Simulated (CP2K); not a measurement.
**CH6GeOSSi (SMILES O=[C](S)[GeH2][SiH3]): MNDO**

What is the energy change on altering one bond length of CH6GeOSSi at MNDO? 

The results are computed with CP2K 2026.2.

5 further runs of the same task are left out: 1 that didn't finish, 4 set aside as unsound or not needed.

### Step 1. The system as given

The species is CH6GeOSSi (11 atoms), meant as a singlet with charge 0. As SMILES, `O=[C](S)[GeH2][SiH3]`. Geometry: a rough force-field guess. This is one conformer, not always the lowest.

Bond lengths: O1–C2 1.158 Å, C2–S3 1.773 Å, C2–Ge4 1.950 Å, Ge4–Si5 2.280 Å, S3–H6 1.437 Å, Ge4–H7 1.585 Å, Ge4–H8 1.524 Å, Si5–H9 1.431 Å, Si5–H10 1.445 Å, Si5–H11 1.480 Å. Some angles: O1–C2–S3 120.6°, O1–C2–Ge4 119.6°, S3–C2–Ge4 119.8°, C2–Ge4–Si5 110.1°, C2–S3–H6 92.4°, C2–Ge4–H7 106.2°, C2–Ge4–H8 109.9°, Si5–Ge4–H7 109.1°, Si5–Ge4–H8 111.8°, Ge4–Si5–H9 108.2°.

### Step 2. Energy and forces at MNDO

File calc.inp:

```
&GLOBAL
 PROJECT calc
 RUN_TYPE ENERGY_FORCE
 PRINT_LEVEL MEDIUM
&END GLOBAL

&FORCE_EVAL
 METHOD QUICKSTEP
 &DFT
  &QS
   METHOD MNDO
   EPS_DEFAULT 1.0E-10
   &SE
    &COULOMB
     CUTOFF [angstrom] 50
     RC_RANGE [angstrom] 0
    &END COULOMB
    &EXCHANGE
     CUTOFF [angstrom] 50
     RC_RANGE [angstrom] 0
    &END EXCHANGE
   &END SE
  &END QS
  ! cluster boundary conditions
  &POISSON
   PERIODIC NONE
   POISSON_SOLVER ANALYTIC
  &END POISSON
  &SCF
   SCF_GUESS ATOMIC
   EPS_SCF 1.0E-07
   MAX_SCF 80
   ADDED_MOS 2
   &DIAGONALIZATION
    ALGORITHM STANDARD
   &END DIAGONALIZATION
   &MIXING
    METHOD DIRECT_P_MIXING
    ALPHA 0.4
   &END MIXING
  &END SCF
  &PRINT
   &MOMENTS
    PERIODIC F
    REFERENCE COM
    MAX_MOMENT 1
   &END MOMENTS
   &MO ON
    ENERGIES T
    OCCUPATION_NUMBERS T
    NDIGITS 6
    &EACH
     QS_SCF 0
    &END EACH
    ADD_LAST NUMERIC
   &END MO
   &HIRSHFELD OFF
   &END HIRSHFELD
  &END PRINT
 &END DFT
 &SUBSYS
  &CELL
   ABC 11.9 12 13.2
   PERIODIC NONE
  &END CELL
  &COORD
   UNIT bohr
   O     -3.7157685     2.1610908     0.4837699
   C     -2.3020644     1.1102141     1.7810669
   S     -1.8069561     2.1227294     4.9363426
   Ge    -0.3588590    -1.7187059     0.4416290
   Si     1.9025763    -0.4660065    -3.0040976
   H      0.2239325     3.7722713     4.2097429
   H     -2.3606459    -3.7822868    -0.3979763
   H      1.3377371    -2.8069992     2.4993518
   H      3.2905801    -2.5974286    -3.9226935
   H      0.2299797     0.6018778    -4.8796508
   H      3.6832652     1.4953403    -2.1083674
  &END COORD
  &TOPOLOGY
   &CENTER_COORDINATES
   &END CENTER_COORDINATES
  &END TOPOLOGY
 &END SUBSYS
 &PRINT
  &FORCES ON
  &END FORCES
 &END PRINT
&END FORCE_EVAL
```

Command:

```
OMP_NUM_THREADS=1 cp2k.psmp -i calc.inp -o calc.out
```

What it wrote:

```text
CP2K| version string:                                       CP2K version 2026.2
[...]
 GLOBAL| Method name                                                        CP2K
[...]
 GLOBAL| Run type                                                   ENERGY_FORCE
[...]
                             - Atoms:                                         11
[...]
                             - Spherical basis functions:                     26
[...]
 Number of electrons:                                                         30
[...]
     1 P_Mix/Diag. 0.40E+00    0.0     0.65039023       -28.0172410007 -2.80E+01
[...]
    28 DIIS/Diag.  0.94E-07    0.0     0.00000006       -34.1342970759 -1.78E-13
  *** SCF run converged in    28 steps ***
  Core-core repulsion energy [eV]:                           1920.18214856701275
  Core Hamiltonian energy [eV]:                             -1442.04504325165863
  Two-electron integral energy [eV]:                        -2813.95713144332194
  Electronic energy [eV]:                                   -2849.02360897331937
  Total energy [eV]:                                         -928.84146040630674
  Atomic reference energy [eV]:                               929.91757414793915
  Heat of formation [kcal/mol]:                                24.81577437762690
[...]
 SE_DIPOLE| Moment [Debye]         -2.10928228       0.97051965       1.52967194
 SE_DIPOLE| Derivative [a.u.]       0.00000000       0.00000000       0.00000000
 ENERGY| Total FORCE_EVAL ( QS ) energy [hartree]            -34.134297075909728
 FORCES| Atomic forces [hartree/bohr]
 FORCES|   Atom     x               y               z               |f|
 FORCES|      1 -1.16809556E-01  8.84885557E-02 -9.20856742E-02   1.73073592E-01
 FORCES|      2  1.04719370E-01 -7.69195156E-02  9.97041299E-02   1.63779339E-01
 FORCES|      3  4.94807115E-02  3.42682545E-02 -3.41464746E-02   6.91999697E-02
 FORCES|      4 -1.10902512E-02 -3.69677491E-02  1.25188747E-02   4.05749969E-02
 FORCES|      5  2.09900303E-02  1.84782937E-02 -1.43956795E-02   3.14525722E-02
 FORCES|      6 -4.63838723E-02 -3.54788353E-02  2.45587863E-02   6.33509696E-02
 FORCES|      7  1.85165267E-02  1.87426288E-02  9.23739153E-03   2.79191207E-02
 FORCES|      8 -7.70345120E-03  4.70205508E-03 -8.85183764E-03   1.26414996E-02
 FORCES|      9 -9.92070682E-03  1.82972636E-02  3.20907623E-03   2.10596403E-02
 FORCES|     10  1.84765227E-02 -1.04369799E-02  1.44442774E-02   2.56700135E-02
 FORCES|     11 -2.02753237E-02 -2.31739715E-02 -1.41928703E-02   3.39051511E-02
 FORCES| Sum     1.22818422E-15  2.77555756E-16 -6.24500451E-16
 FORCES| Total atomic force                                       1.40551574E-15
[...]
```

Run time: 0.88 s. Hardware: 1 thread of Intel Xeon 6975P-C (Granite Rapids), shared host; peak memory 0.19 GiB.

### Step 3. The distorted shape

File job.inp:

```
&FORCE_EVAL
   METHOD QS
   &DFT
      &QS
         METHOD MNDO
         EPS_DEFAULT 1.0E-10
         &SE
            &COULOMB
               CUTOFF [angstrom] 50
               RC_RANGE [angstrom] 0
            &END
            &EXCHANGE
               CUTOFF [angstrom] 50
               RC_RANGE [angstrom] 0
            &END
         &END
      &END
      &POISSON
         PERIODIC NONE
         POISSON_SOLVER ANALYTIC
      &END
      &SCF
         SCF_GUESS ATOMIC
         EPS_SCF 1.0E-07
         MAX_SCF 80
         ADDED_MOS 2
         &DIAGONALIZATION
            ALGORITHM STANDARD
         &END
         &MIXING
            METHOD DIRECT_P_MIXING
            ALPHA 0.4
         &END
      &END
      &PRINT
         &MOMENTS
            PERIODIC F
            REFERENCE COM
            MAX_MOMENT 1
         &END
         &MO ON
            ENERGIES T
            OCCUPATION_NUMBERS T
            NDIGITS 6
            &EACH
               QS_SCF 0
            &END
            ADD_LAST NUMERIC
         &END
         &HIRSHFELD OFF
         &END
      &END
   &END
   &SUBSYS
      &CELL
         ABC 11.9 12.1 13.5
         PERIODIC NONE
      &END
      &COORD
         UNIT bohr
         O     -3.8147807     1.9586066    -0.1472286
         C     -2.4010766     0.9077299     1.1500684
         S     -1.8069561     2.1227294     4.9363426
         Ge    -0.4578712    -1.9211901    -0.1893695
         Si     1.8035641    -0.6684906    -3.6350961
         H      0.2239325     3.7722713     4.2097429
         H     -2.4596581    -3.9847710    -1.0289748
         H      1.2387249    -3.0094833     1.8683533
         H      3.1915679    -2.7999127    -4.5536919
         H      0.1309675     0.3993936    -5.5106492
         H      3.5842530     1.2928561    -2.7393659
      &END
      &TOPOLOGY
         &CENTER_COORDINATES
         &END
      &END
   &END
   &PRINT
      &FORCES ON
      &END
   &END
&END

&GLOBAL
   PROJECT_NAME job
   RUN_TYPE ENERGY_FORCE
   PRINT_LEVEL MEDIUM
&END
```

Command:

```
OMP_NUM_THREADS=1 cp2k.psmp job.inp > job.out
```

What it wrote:

```text
CP2K| version string:                                       CP2K version 2026.2
[...]
 GLOBAL| Method name                                                        CP2K
[...]
 GLOBAL| Run type                                                   ENERGY_FORCE
[...]
                             - Atoms:                                         11
[...]
                             - Spherical basis functions:                     26
[...]
 Number of electrons:                                                         30
[...]
     1 P_Mix/Diag. 0.40E+00    0.0     0.66194944       -28.1114816458 -2.81E+01
[...]
    32 DIIS/Diag.  0.77E-07    0.0     0.00000010       -34.0941782143 -1.28E-13
  *** SCF run converged in    32 steps ***
  Core-core repulsion energy [eV]:                           1854.62820941634254
  Core Hamiltonian energy [eV]:                             -1441.11566468295541
  Two-electron integral energy [eV]:                        -2682.52463079117342
  Electronic energy [eV]:                                   -2782.37798007854235
  Total energy [eV]:                                         -927.74977066219969
  Atomic reference energy [eV]:                               929.91757414793915
  Heat of formation [kcal/mol]:                                49.99073993380861
[...]
 SE_DIPOLE| Moment [Debye]         -1.99821043       1.60173137       2.93060513
 SE_DIPOLE| Derivative [a.u.]       0.00000000       0.00000000       0.00000000
 ENERGY| Total FORCE_EVAL ( QS ) energy [hartree]            -34.094178214264936
 FORCES| Atomic forces [hartree/bohr]
 FORCES|   Atom     x               y               z               |f|
 FORCES|      1 -8.80944354E-02  7.65205760E-02 -4.88649272E-02   1.26506163E-01
 FORCES|      2  9.10053701E-02 -4.84776410E-02  1.17625388E-01   1.56421836E-01
 FORCES|      3  3.70767646E-02  1.76995066E-02 -1.00294626E-01   1.08383444E-01
 FORCES|      4 -9.79198962E-03 -3.41552058E-02  2.14530285E-02   4.15053440E-02
 FORCES|      5  2.24533873E-02  1.93643589E-02 -1.55998106E-02   3.35035384E-02
 FORCES|      6 -5.00930840E-02 -3.94433498E-02  2.16864314E-02   6.73453503E-02
 FORCES|      7  1.81543537E-02  1.95816691E-02  9.44138495E-03   2.83224658E-02
 FORCES|      8 -8.01451460E-03  4.64210101E-03 -9.55603591E-03   1.33078687E-02
 FORCES|      9 -1.02696342E-02  1.82831161E-02  3.49681944E-03   2.12594794E-02
 FORCES|     10  1.82072551E-02 -1.05635686E-02  1.47953557E-02   2.57292766E-02
 FORCES|     11 -2.06334730E-02 -2.34515624E-02 -1.41830080E-02   3.43055929E-02
 FORCES| Sum    -1.12410081E-15 -1.70696790E-15  1.40165657E-15
 FORCES| Total atomic force                                       2.47830248E-15
[...]
```

Wall time 0.88 s (1 thread of Intel Xeon 6975P-C (Granite Rapids), shared host); peak memory 0.18 GiB.

### Step 4. Summary of results

Level: MNDO.

| quantity | value |
| --- | --- |
| first shape: total energy | -34.13430 Eh |
| first shape: dipole moment | 2.78 D |
| first shape: HOMO energy | -9.64 eV |
| first shape: LUMO energy | -0.42 eV |
| first shape: HOMO–LUMO gap | 9.22 eV |
| first shape: heat of formation at this unrelaxed shape | 24.8 kcal/mol |
| first shape: largest force on an atom | 8.900 eV/Å |
| distorted shape: total energy | -34.09418 Eh |
| distorted shape: dipole moment | 3.89 D |
| distorted shape: HOMO energy | -9.19 eV |
| distorted shape: LUMO energy | -0.64 eV |
| distorted shape: HOMO–LUMO gap | 8.55 eV |
| distorted shape: heat of formation at this unrelaxed shape | 50.0 kcal/mol |
| distorted shape: largest force on an atom | 8.044 eV/Å |
| energy change with the C2–S3 bond stretched from 1.773 to 2.128 Å | 1.092 eV |

In words: With the C2–S3 bond stretched from 1.773 to 2.128 Å the energy rises by 1.09 eV (25 kcal/mol). The first shape isn't relaxed at this level, so the change isn't measured from a minimum. 
